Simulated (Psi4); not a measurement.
# CCSD/def2-SVPD run of ZnHSF (SMILES [F][Zn][SH])

Aim: the vertical singlet–triplet gap of ZnHSF at CCSD/def2-SVPD, from 2 runs. 

The calculation is run with Psi4 1.11.

### 1 The structure to begin with

The species is ZnHSF (4 atoms), meant as a singlet with charge 0. SMILES: `[F][Zn][SH]`. The coordinates come from a PBE0-D4/def2-TZVP relaxation.

Bond lengths: F1–Zn2 1.747 Å, Zn2–S3 2.141 Å, S3–H4 1.345 Å. Angles: F1–Zn2–S3 179.1°, Zn2–S3–H4 92.7°.

### 2 The energy at CCSD/def2-SVPD

The input, input.in:

```
memory 1.6 GB

molecule {
  0 1
  F     -0.398300     0.262000     2.366700
  Zn    -0.313000     0.146600     0.625200
  S     -0.240000     0.017700    -1.511000
  H      1.006900    -0.486700    -1.501200
  symmetry c1
  no_reorient
  no_com
}

set basis def2-SVPD
set reference rhf
set puream true
set e_convergence 1e-09
set d_convergence 1e-08
set scf_type pk
set num_frozen_docc 11

result, w = energy("ccsd", return_wfn=True)
```

On the command line:

```console
$ psi4 -n 1 input.in input.out
```

input.out:

```text
[...]
  Running in c1 symmetry.
[...]
  Nuclear repulsion =  233.564725576962019
[...]
  Multiplicity = 1
[...]
  Nalpha       = 28
  Nbeta        = 28
[...]
    Number of basis functions: 92
[...]
   @RHF iter   1: -2273.36527025951000   -2.60580e+00   2.33590e-02 ADIIS/DIIS
[...]
   @RHF iter  14: -2274.99454656205944   -3.63798e-12   3.05176e-09 DIIS
[...]
    Orbital Energies [Eh]
    ---------------------
    Doubly Occupied:
       1A   -353.359226     2A    -91.930998     3A    -44.428115
       4A    -39.006564     5A    -39.006172     6A    -39.001520
       7A    -26.221191     8A     -8.964450     9A     -6.652033
      10A     -6.651388    11A     -6.649319    12A     -5.713939
      13A     -3.922738    14A     -3.921709    15A     -3.920199
      16A     -1.464293    17A     -0.968028    18A     -0.868553
      19A     -0.868378    20A     -0.866896    21A     -0.866594
      22A     -0.852168    23A     -0.594141    24A     -0.576491
      25A     -0.575834    26A     -0.547602    27A     -0.444956
      28A     -0.388525
[...]
  @RHF Final Energy: -2274.99454656205944
   => Energetics <=
    Nuclear Repulsion Energy =            233.5647255769620187
    One-Electron Energy =               -3638.6545017348871625
    Two-Electron Energy =                1130.0952295958659306
    Total Energy =                      -2274.9945465620594405
[...]
 Multipole Moments:
 ------------------------------------------------------------------------------------
     Multipole            Electronic (a.u.)      Nuclear  (a.u.)        Total (a.u.)
 ------------------------------------------------------------------------------------
 L = 1.  Multiply by 2.5417464519 to convert [e a0] to [Debye]
 Dipole X            :         30.1775352          -29.8724126            0.3051225
 Dipole Y            :        -12.5289957           12.3824304           -0.1465653
 Dipole Z            :        -27.6707088           27.1725609           -0.4981478
 Magnitude           :                                                    0.6022727
[...]
      * MP2 total energy                      = -2275.717096291125927
[...]
      * CCSD total energy                     = -2275.704751567447602
[...]
```

Wall time 23 s (1 thread of Intel Xeon 6975P-C (Granite Rapids), shared host); peak memory 0.6 GiB.

### 3 The triplet

The input, job.py:

```python
import psi4

psi4.set_memory('1600 MB')
psi4.set_num_threads(1)
psi4.core.set_output_file('run.log', False)

molecule = psi4.geometry("""
0 3
F     -0.398300     0.262000     2.366700
Zn    -0.313000     0.146600     0.625200
S     -0.240000     0.017700    -1.511000
H      1.006900    -0.486700    -1.501200
units angstrom
symmetry c1
no_reorient
no_com
""")

options = {'reference': 'uhf', 'puream': True, 'e_convergence': 1e-09, 'd_convergence': 1e-08, 'scf_type': 'pk', 'num_frozen_docc': 11, 'maxiter': 200}
psi4.set_options(options)

e_tot, wfn = psi4.energy('ccsd/def2-SVPD', return_wfn=True)
print('E =', round(e_tot, 9))
```

On the command line:

```console
$ python job.py
```

run.log:

```text
[...]
  Running in c1 symmetry.
[...]
  Nuclear repulsion =  233.564725576962019
[...]
  Multiplicity = 3
[...]
  Nalpha       = 29
  Nbeta        = 27
[...]
    Number of basis functions: 92
[...]
   @UHF iter   1: -2273.00139753323947   -2.24193e+00   2.39303e-02 DIIS/ADIIS
[...]
   @UHF iter  21: -2274.82412981886910   -5.45697e-12   8.75548e-09 DIIS
[...]
   @S^2 Observed:                2.013061033E+00
[...]
    Orbital Energies [Eh]
    ---------------------
    Alpha Occupied:
       1A   -353.335781     2A    -92.054617     3A    -44.406333
       4A    -38.982942     5A    -38.982515     6A    -38.980984
       7A    -26.179788     8A     -9.092698     9A     -6.791485
      10A     -6.774322    11A     -6.773487    12A     -5.696605
      13A     -3.903203    14A     -3.903203    15A     -3.902463
      16A     -1.430542    17A     -1.114263    18A     -0.862990
      19A     -0.849290    20A     -0.847089    21A     -0.845859
      22A     -0.845408    23A     -0.648352    24A     -0.572907
      25A     -0.569419    26A     -0.554104    27A     -0.534051
      28A     -0.532970    29A     -0.178390
    Alpha Virtual:
[...]
  @UHF Final Energy: -2274.82412981886910
   => Energetics <=
    Nuclear Repulsion Energy =            233.5647255769620187
    One-Electron Energy =               -3637.6108861901720957
    Two-Electron Energy =                1129.2220307943412081
    Total Energy =                      -2274.8241298188690962
  UHF NO Occupations:
  HONO-2 :   27  A 1.9952019
  HONO-1 :   28  A 1.0000000
[...]
 Multipole Moments:
 ------------------------------------------------------------------------------------
     Multipole            Electronic (a.u.)      Nuclear  (a.u.)        Total (a.u.)
 ------------------------------------------------------------------------------------
 L = 1.  Multiply by 2.5417464519 to convert [e a0] to [Debye]
 Dipole X            :         29.8004935          -29.8724126           -0.0719192
 Dipole Y            :        -12.4639424           12.3824304           -0.0815119
 Dipole Z            :        -29.5426655           27.1725609           -2.3701045
 Magnitude           :                                                    2.3725961
[...]
      * MP2 total energy                      = -2275.529553270252109
[...]
      * CCSD total energy                     = -2275.522215647582925
```

The script printed:

```text
E = -2275.522215648
```

It took 95 s on 1 thread of Intel Xeon 6975P-C (Granite Rapids), shared host; peak memory 0.63 GiB.

### 4 What came out

At CCSD/def2-SVPD, 11 core orbitals frozen:

| quantity | value |
| --- | --- |
| singlet: total energy | -2275.70475 Eh |
| singlet: HOMO energy (Hartree–Fock orbitals) | -10.57 eV |
| singlet: LUMO energy (Hartree–Fock orbitals) | 0.98 eV |
| singlet: HOMO–LUMO gap (Hartree–Fock orbitals) | 11.55 eV |
| singlet: correlation energy (11 core orbitals frozen) | -710.2 mEh |
| singlet: T1 diagnostic | 0.016 |
| triplet: total energy | -2275.52222 Eh |
| triplet: HOMO energy (Hartree–Fock orbitals) (highest over α and β) | -4.85 eV |
| triplet: LUMO energy (Hartree–Fock orbitals) (lowest over α and β) | -2.44 eV |
| triplet: correlation energy (11 core orbitals frozen) | -698.1 mEh |
| triplet: ⟨S²⟩ of the reference determinant | 2.013 |
| triplet: T1 diagnostic | 0.032 |
| vertical energy of the triplet above the singlet | 4.967 eV |

**Reading.** At this shape the triplet lies 4.97 eV (115 kcal/mol) above the singlet.
